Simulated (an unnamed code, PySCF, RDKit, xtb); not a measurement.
# NaP2HF2: from the formula to a structure, part 2 of 2

Only the formula NaP2HF2 is given. Aim: find the structure of lowest free energy at 298.15 K, then its properties.

xtb, the unnamed code and PySCF; isolated molecules. The steps go on from the part before.

## 12. The ranking

Energies in kcal/mol from c086a; G adds the thermal terms to the CCSD(T)/def2-SVP + MP2/def2-TZVPP - MP2/def2-SVP energy.

```csv
label,SMILES,spin,"r2SCAN-D4/def2-SVP, relaxed",HF/def2-SVP,MP2/def2-SVP,CCSD(T)/def2-SVP + MP2/def2-TZVPP - MP2/def2-SVP,G,share at equilibrium,T1
c086a,[F][P]1[F][Na][PH]1 ‡,singlet,0.0,0.0,0.0,0.0,0.0,98.9 %,0.014
c620,[F][P]1[F][Na][PH]1 ‡,singlet,2.4,2.8,2.3,2.5,2.6,1.1 %,0.014
c066,[F]1[PH][P]2[F][Na]12 ‡,singlet,9.2,9.5,10.2,12.0,12.4,< 0.1 %,0.016
```

‡ marks the bonded skeleton alone, with all bonds drawn single: no Lewis structure was assigned that passes a check against the bond lengths.

Lowest found: c086a, `[F][P]1[F][Na][PH]1` ‡, a singlet of point group C1. Bond lengths: F2–Na3 2.121 Å, F1–P4 1.640 Å, F2–P4 1.774 Å, Na3–P5 2.746 Å, P4–P5 2.128 Å, P5–H6 1.433 Å. Angles: F2–Na3–P5 77.0°, Na3–F2–P4 102.9°, F1–P4–F2 89.5°, F1–P4–P5 99.2°, F2–P4–P5 103.3°, Na3–P5–P4 76.4°, Na3–P5–H6 104.2°, P4–P5–H6 89.3°.

```xyz
6

F    -1.6261   -1.7242   -1.7005
F    -2.8692    0.0859   -0.7198
Na   -2.6305    1.6079   -2.1777
P    -1.2348   -0.5899   -0.5823
P    -0.0653    0.7031   -1.8025
H     0.3782    1.3859   -0.6232
```

‡ marks the bonded skeleton alone, with all bonds drawn single: no Lewis structure was assigned that passes a check against the bond lengths.

## 13. Density, orbitals and dipole (PBE0/def2-TZVPD)

Input file input.yaml:

```yaml
crystal:
  periodic: [false, false, false]
  atoms:
    - {symbol: F, position_ang: [-1.626054, -1.724161, -1.700546]}
    - {symbol: F, position_ang: [-2.869201, 0.085946, -0.719783]}
    - {symbol: Na, position_ang: [-2.630458, 1.607865, -2.177660]}
    - {symbol: P, position_ang: [-1.234806, -0.589903, -0.582298]}
    - {symbol: P, position_ang: [-0.065315, 0.703090, -1.802488]}
    - {symbol: H, position_ang: [0.378172, 1.385930, -0.623163]}
basis:
  gaussian: {orbitals: def2-TZVPD}
hamiltonian: {xc: pbe0}
output: {forces: true, orbitals: {seedname: orbitals}}
```

Command:

```console
$ dft run input.yaml --threads 1 --pin off --max-ram 2610MiB --events-out events.jsonl --progress --plain --runs-dir runs
```

What it wrote (excerpt; [...] marks lines left out):

```text
Warning: RAYON_NUM_THREADS=1 ignored (pool sized by the plan → 1); use --threads N
Functional definition: PBE0
  name "PBE0"
[...]
1359 factors; their error is unknown
[...]
mean field -28434.58316484 eV, -1044.9516576551 hartree, gradient 4.7e-5 eV, S^2 0.000000; 0 other end points of the search recorded, 0 dependent functions left out
[...]
reference -28434.58321504 eV, -1044.9516595000 hartree; 30, 30 occupied and 180, 180 virtual orbitals, 1359 factors
[...]
Atom 1 at    -2.869201     0.085946    -0.719783 Å, force     0.447471    -0.311390     0.187665 eV/Å
Atom 2 at    -2.630458     1.607865    -2.177660 Å, force     0.084770     0.105784    -0.070771 eV/Å
Atom 3 at    -1.234806    -0.589903    -0.582298 Å, force    -0.538949    -0.058105    -0.815916 eV/Å
Atom 4 at    -0.065315     0.703090    -1.802488 Å, force    -0.127413    -0.103537     0.280571 eV/Å
Atom 5 at     0.378172     1.385930    -0.623163 Å, force    -0.085847    -0.095632    -0.119857 eV/Å
Dipole moment:    -0.906091     1.031941    -0.435236 e Å
```

It took 18 s on 1 thread of Arm Neoverse V1, shared host; peak memory 0.58 GiB.

## 14. Frequencies after a tight-binding relaxation (GFN2-xTB)

Input file start.xyz:

```xyz
6
c086a
F     -1.626054    -1.724161    -1.700546
F     -2.869201     0.085946    -0.719783
Na    -2.630458     1.607865    -2.177660
P     -1.234806    -0.589903    -0.582298
P     -0.065315     0.703090    -1.802488
H      0.378172     1.385930    -0.623163
```

Command:

```console
$ xtb start.xyz --gfn 2 --ohess tight
```

What it wrote (excerpt; [...] marks lines left out):

```text
[...]
         ::                     SUMMARY                     ::
         :::::::::::::::::::::::::::::::::::::::::::::::::::::
         :: total energy             -15.358229510542 Eh    ::
         :: gradient norm              0.000145083703 Eh/a0 ::
         :: HOMO-LUMO gap              2.077945784310 eV    ::
         ::.................................................::
         :: SCC energy               -15.394751532905 Eh    ::
         :: -> isotropic ES            0.078649616880 Eh    ::
         :: -> anisotropic ES         -0.001979575980 Eh    ::
         :: -> anisotropic XC          0.001071178609 Eh    ::
         :: -> dispersion             -0.004025777529 Eh    ::
         :: repulsion energy           0.036522022363 Eh    ::
         :: add. restraining           0.000000000000 Eh    ::
         :: total charge               0.000000000000 e     ::
         :::::::::::::::::::::::::::::::::::::::::::::::::::::
[...]
          | TOTAL ENERGY              -15.358229510542 Eh   |
          | TOTAL ENTHALPY            -15.335438956751 Eh   |
          | TOTAL FREE ENERGY         -15.375289952784 Eh   |
          | GRADIENT NORM               0.000145080463 Eh/α |
[...]
```

## 15. Electronic excitations (TD-CAM-B3LYP/def2-SVPD)

An in-house driver calls PySCF's response routines at TD-CAM-B3LYP/def2-SVPD; it has no typed input.

What it wrote:

```text
coarse grid: 7664 points
cycle   1  E = -1044.7335496950  dE =  2.009e-01  |g| = 6.729e-01  |ddm| = 2.511e+00
cycle   2  E = -1044.6717762740  dE =  6.177e-02  |g| = 9.510e-01  |ddm| = 1.264e+00
cycle   3  E = -1044.8208902833  dE = -1.491e-01  |g| = 4.998e-02  |ddm| = 6.031e-01
cycle   4  E = -1044.8214964806  dE = -6.062e-04  |g| = 2.749e-02  |ddm| = 1.075e-01
cycle   5  E = -1044.8217384149  dE = -2.419e-04  |g| = 6.740e-03  |ddm| = 4.742e-02
cycle   6  E = -1044.8217549494  dE = -1.653e-05  |g| = 3.443e-03  |ddm| = 1.280e-02
cycle   7  E = -1044.8217583544  dE = -3.405e-06  |g| = 1.052e-03  |ddm| = 5.103e-03
final grid: 63752 points
cycle   8  E = -1044.9317979615  dE = -1.549e-05  |g| = 5.197e-03  |ddm| = 1.721e-02
cycle   9  E = -1044.9317944986  dE =  3.463e-06  |g| = 7.113e-03  |ddm| = 7.940e-03
cycle  10  E = -1044.9318026787  dE = -8.180e-06  |g| = 2.581e-04  |ddm| = 4.394e-03
cycle  11  E = -1044.9318027001  dE = -2.132e-08  |g| = 1.734e-04  |ddm| = 5.520e-04
cycle  12  E = -1044.9318027081  dE = -8.053e-09  |g| = 6.806e-05  |ddm| = 2.331e-04
cycle  13  E = -1044.9318027097  dE = -1.597e-09  |g| = 1.930e-05  |ddm| = 1.183e-04
cycle  14  E = -1044.9318027100  dE = -2.542e-10  |g| = 8.015e-06  |ddm| = 5.781e-05
converged SCF energy = -1044.9318027100

Static polarisability (au): isotropic 73.106, principal 58.631 74.245 86.442

Singlet excitations
state   eV       nm        f      main configurations
  1   3.8495    322.1   0.15727   H->L 0.93
  2   4.4625    277.8   0.03472   H->L+4 0.39, H->L+1 0.18, H-1->L+4 0.12
  3   4.6199    268.4   0.01661   H-1->L 0.76
  4   4.7614    260.4   0.02844   H->L+1 0.26, H->L+2 0.21, H->L+5 0.15
  5   5.0125    247.4   0.03290   H-1->L+1 0.35, H-1->L+4 0.31, H->L+4 0.08
  6   5.2099    238.0   0.05555   H->L+2 0.52, H->L+1 0.17, H->L+4 0.16
  7   5.3046    233.7   0.02559   H->L+3 0.33, H->L+4 0.15, H->L+7 0.11
  8   5.7304    216.4   0.10753   H-1->L+2 0.21, H-1->L+5 0.13, H->L+1 0.10

Triplet excitations (Tamm-Dancoff, eV): 3.4788 3.6419 3.9148
```

The roots found:

| excited state | energy (eV) | strength |
| --- | --- | --- |
| 1 | 3.849 | 0.1573 |
| 2 | 4.463 | 0.0347 |
| 3 | 4.620 | 0.0166 |
| 4 | 4.761 | 0.0284 |
| 5 | 5.013 | 0.0329 |
| 6 | 5.210 | 0.0556 |
| 7 | 5.305 | 0.0256 |
| 8 | 5.730 | 0.1075 |

## 16. NMR shieldings (GIAO PBE0/pcSseg-1)

An in-house driver calls PySCF's response routines at GIAO PBE0/pcSseg-1; it has no typed input.

What it wrote:

```text
coarse grid: 7664 points
cycle   1  E = -1044.6434656049  dE =  2.862e-01  |g| = 7.212e-01  |ddm| = 2.265e+00
cycle   2  E = -1044.5185622563  dE =  1.249e-01  |g| = 1.159e+00  |ddm| = 1.231e+00
cycle   3  E = -1044.7332978975  dE = -2.147e-01  |g| = 5.494e-02  |ddm| = 7.193e-01
cycle   4  E = -1044.7339158290  dE = -6.179e-04  |g| = 3.671e-02  |ddm| = 1.210e-01
cycle   5  E = -1044.7342510068  dE = -3.352e-04  |g| = 1.012e-02  |ddm| = 5.524e-02
cycle   6  E = -1044.7342805745  dE = -2.957e-05  |g| = 3.200e-03  |ddm| = 1.584e-02
cycle   7  E = -1044.7342825976  dE = -2.023e-06  |g| = 7.511e-04  |ddm| = 2.946e-03
final grid: 63752 points
cycle   8  E = -1044.7778028751  dE = -3.157e-05  |g| = 4.056e-03  |ddm| = 1.605e-02
cycle   9  E = -1044.7778013632  dE =  1.512e-06  |g| = 5.193e-03  |ddm| = 6.084e-03
cycle  10  E = -1044.7778052758  dE = -3.913e-06  |g| = 8.725e-04  |ddm| = 3.596e-03
cycle  11  E = -1044.7778053995  dE = -1.236e-07  |g| = 1.830e-04  |ddm| = 8.618e-04
cycle  12  E = -1044.7778054056  dE = -6.104e-09  |g| = 7.590e-05  |ddm| = 2.166e-04
cycle  13  E = -1044.7778054066  dE = -9.913e-10  |g| = 1.628e-05  |ddm| = 6.162e-05
converged SCF energy = -1044.7778054066

GIAO shielding tensors (ppm)
atom      isotropic    diamagn.    paramagn.     s11        s22        s33       span
  0 F      272.052     472.588    -200.536     81.483    216.239    518.433    436.950
  1 F      238.851     475.278    -236.427     81.138    273.084    362.330    281.192
  2 Na     568.058     627.339     -59.280    541.751    565.474    596.950     55.199
  3 P     -169.126     959.531   -1128.656   -683.298    -76.819    252.740    936.038
  4 P      401.062     967.175    -566.113     72.765    438.655    691.767    619.002
  5 H       29.316      29.548      -0.231     25.651     27.478     34.819      9.168
```

Isotropic shieldings (absolute, not shifts):

| atoms | shielding (ppm) |
| --- | --- |
| F1 | 272.1 |
| F2 | 238.9 |
| Na3 | 568.1 |
| P4 | -169.1 |
| P5 | 401.1 |
| H6 | 29.32 |

## 17. The cation at the same geometry (PBE0/def2-TZVPD)

Changes to input.yaml since step 13:

```diff
@@ -10,4 +10,9 @@
 basis:
-  gaussian: {orbitals: def2-TZVPD}
-hamiltonian: {xc: pbe0}
-output: {forces: true, orbitals: {seedname: orbitals}}
+  gaussian:
+    orbitals: def2-TZVPD
+total_charge: 1
+magnetization:
+  spin_polarized: true
+  initial_magnetization: 1
+hamiltonian:
+  xc: {name: PBE0}
```

Command:

```console
$ dft run input.yaml --threads 1 --pin off --max-ram 2610MiB --events-out events.jsonl --progress --plain --runs-dir runs
```

What it wrote (excerpt; [...] marks lines left out):

```text
Warning: RAYON_NUM_THREADS=1 ignored (pool sized by the plan → 1); use --threads N
[... 2 set-up lines as earlier in the session ...]
[...]
1359 factors; their error is unknown
[...]
mean field -28426.79494400 eV, -1044.6654458183 hartree, gradient 2.2e-5 eV, S^2 0.760433; 2 other end points of the search recorded, 0 dependent functions left out
reference -28426.79498396 eV, -1044.6654472870 hartree; 30, 29 occupied and 180, 181 virtual orbitals, 1359 factors
Total energy: -28426.79498396 eV, -1044.6654472870 hartree
```

Wall time 35 s (1 thread of Arm Neoverse V1, shared host); peak memory 0.71 GiB.

Difference from the parent: 7.79 eV.

## 18. The anion at the same geometry (PBE0/def2-TZVPD)

Input file input.yaml:

```yaml
crystal:
  periodic: [false, false, false]
  atoms:
    - symbol: F
      position_ang: [-1.626054, -1.724161, -1.700546]
    - symbol: F
      position_ang: [-2.869201, 0.085946, -0.719783]
    - symbol: Na
      position_ang: [-2.630458, 1.607865, -2.177660]
    - symbol: P
      position_ang: [-1.234806, -0.589903, -0.582298]
    - symbol: P
      position_ang: [-0.065315, 0.703090, -1.802488]
    - symbol: H
      position_ang: [0.378172, 1.385930, -0.623163]
basis:
  gaussian:
    orbitals: def2-TZVPD
total_charge: -1
hamiltonian:
  xc: {name: PBE0}
scf:
  lower_state_search: off
magnetization:
  spin_polarized: true
  initial_magnetization: 1
```

Command:

```console
$ dft run input.yaml --threads 1 --pin off --max-ram 2610MiB --events-out events.jsonl --progress --plain --runs-dir runs
```

What it wrote (excerpt; [...] marks lines left out):

```text
Warning: RAYON_NUM_THREADS=1 ignored (pool sized by the plan → 1); use --threads N
[... 2 set-up lines as earlier in the session ...]
[...]
1359 factors; their error is unknown
[...]
mean field -28435.14570516 eV, -1044.9723306307 hartree, gradient 7.8e-6 eV, S^2 0.750106; 0 other end points of the search recorded, 0 dependent functions left out
reference -28435.14577822 eV, -1044.9723333157 hartree; 31, 30 occupied and 179, 180 virtual orbitals, 1359 factors
Total energy: -28435.14577822 eV, -1044.9723333157 hartree
Checks for a lower state left out: stability, starts, cluster_reference, orbital_swaps, neighbouring_geometries, increment
```

Wall time 16 s (1 thread of Arm Neoverse V1, shared host); peak memory 0.6 GiB.

Parent less the species with the added electron: 0.56 eV.

## 19. The triplet at the same geometry (PBE0/def2-TZVPD)

Input file input.yaml:

```yaml
crystal:
  periodic: [false, false, false]
  atoms:
    - {symbol: F, position_ang: [-1.626054, -1.724161, -1.700546]}
    - {symbol: F, position_ang: [-2.869201, 0.085946, -0.719783]}
    - {symbol: Na, position_ang: [-2.630458, 1.607865, -2.177660]}
    - {symbol: P, position_ang: [-1.234806, -0.589903, -0.582298]}
    - {symbol: P, position_ang: [-0.065315, 0.703090, -1.802488]}
    - {symbol: H, position_ang: [0.378172, 1.385930, -0.623163]}
basis:
  gaussian:
    orbitals: def2-TZVPD
magnetization:
  spin_polarized: true
  initial_magnetization: 2
hamiltonian:
  xc: {name: PBE0}
```

Command:

```console
$ dft run input.yaml --threads 1 --pin off --max-ram 2610MiB --events-out events.jsonl --progress --plain --runs-dir runs
```

What it wrote (excerpt; [...] marks lines left out):

```text
Warning: RAYON_NUM_THREADS=1 ignored (pool sized by the plan → 1); use --threads N
[... 2 set-up lines as earlier in the session ...]
[...]
1359 factors; their error is unknown
[...]
mean field -28431.28903710 eV, -1044.8306006937 hartree, gradient 2.7e-5 eV, S^2 2.008055; 7 other end points of the search recorded, 0 dependent functions left out
reference -28431.28908944 eV, -1044.8306026172 hartree; 31, 29 occupied and 179, 181 virtual orbitals, 1359 factors
Total energy: -28431.28908944 eV, -1044.8306026172 hartree
```

Wall time 76 s (1 thread of Arm Neoverse V1, shared host); peak memory 0.74 GiB.

It lies 3.29 eV above the singlet.

## 20. Stability of the closed-shell solution (PBE0/def2-SVP)

Input file job.py:

```python
from pyscf import gto, dft

molecule = gto.Mole()
molecule.atom = [
    ('F', (-1.626054, -1.724161, -1.700546)),
    ('F', (-2.869201, 0.085946, -0.719783)),
    ('Na', (-2.630458, 1.607865, -2.177660)),
    ('P', (-1.234806, -0.589903, -0.582298)),
    ('P', (-0.065315, 0.703090, -1.802488)),
    ('H', (0.378172, 1.385930, -0.623163)),
]
molecule.max_memory = 1860
molecule.basis = 'def2-svp'
molecule.verbose = 3
molecule.charge = 0
molecule.build()

mf = dft.RKS(molecule, xc='pbe0')
mf = mf.density_fit(auxbasis='def2-universal-jkfit')
mf.grids.level = 3
mf.max_cycle = 100
mf.kernel()
if not mf.converged:
    mf = mf.newton().run(mf.mo_coeff, mf.mo_occ)

etot = mf.e_tot
print('E = %.10f Eh' % etot)
mo_i, mo_e, stable_i, stable_e = mf.stability(internal=True, external=True, return_status=True)
print('stable: internal', stable_i, 'external', stable_e)
```

Command:

```console
$ OMP_NUM_THREADS=1 python job.py
```

What it wrote:

```text
converged SCF energy = -1044.39415057349
E = -1044.3941505735 Eh
<class 'pyscf.df.df_jk.DFRKS'> wavefunction is stable in the internal stability analysis
<class 'pyscf.df.df_jk.DFRKS'> wavefunction is stable in the real -> complex stability analysis
<class 'pyscf.df.df_jk.DFRKS'> wavefunction is stable in the RHF/RKS -> UHF/UKS stability analysis
stable: internal True external True
```

## 21. Outcome

What follows sums up all 2 parts.

```
                                                     quantity                                                                     value
                                       lowest structure found                                        [F][P]1[F][Na][PH]1 ‡, singlet, C1
                                                next finalist                  [F][P]1[F][Na][PH]1 ‡, singlet, 2.6 kcal/mol higher in G
                    share at equilibrium, among the finalists                                                                    98.9 %
                                                       funnel  34 starts, 18 minima at GFN2-xTB, 11 screening runs, 6 relaxed, 3 ranked
harmonic wavenumbers, lowest and highest (r2SCAN-D4/def2-SVP)                                                          44 and 2365 cm⁻¹
                          rotational constants, same geometry                                             0.1005, 0.08632, 0.05729 cm⁻¹
                              dipole moment (PBE0/def2-TZVPD)                                                                    6.92 D
                                HOMO energy (PBE0/def2-TZVPD)                                                                  -5.85 eV
                                LUMO energy (PBE0/def2-TZVPD)                                                                  -1.43 eV
                              HOMO–LUMO gap (PBE0/def2-TZVPD)                                                                   4.43 eV
                   lowest excitation (TD-CAM-B3LYP/def2-SVPD)                                                       3.85 eV (f = 0.157)
          lowest triplet excitation, same level, Tamm-Dancoff                                                                   3.48 eV
                                   vertical ionisation energy                                                                   7.79 eV
                                   vertical electron affinity                                                                   0.56 eV
                                vertical triplet less singlet                                                                  +3.29 eV
```

**Reading.** The lowest structure found is `[F][P]1[F][Na][PH]1` ‡. The next finalist is drawn with the same bonds, or is the same ion pair with the metal elsewhere. r2SCAN-D4/def2-SVP, relaxed, HF/def2-SVP and MP2/def2-SVP already put its bonding pattern lowest among the structures in one piece. Lowest found is not proven lowest: the search is finite, and each finalist counts with one conformer. Patterns outside the rules of the enumeration were met only by chance. Bonds to the alkali or alkaline-earth atom are largely ionic, and its place along soft bends is ill-defined. The lowest isomer need not be the one that is made and kept in a bottle, which depends on barriers.

‡ marks the bonded skeleton alone, with all bonds drawn single: no Lewis structure was assigned that passes a check against the bond lengths.
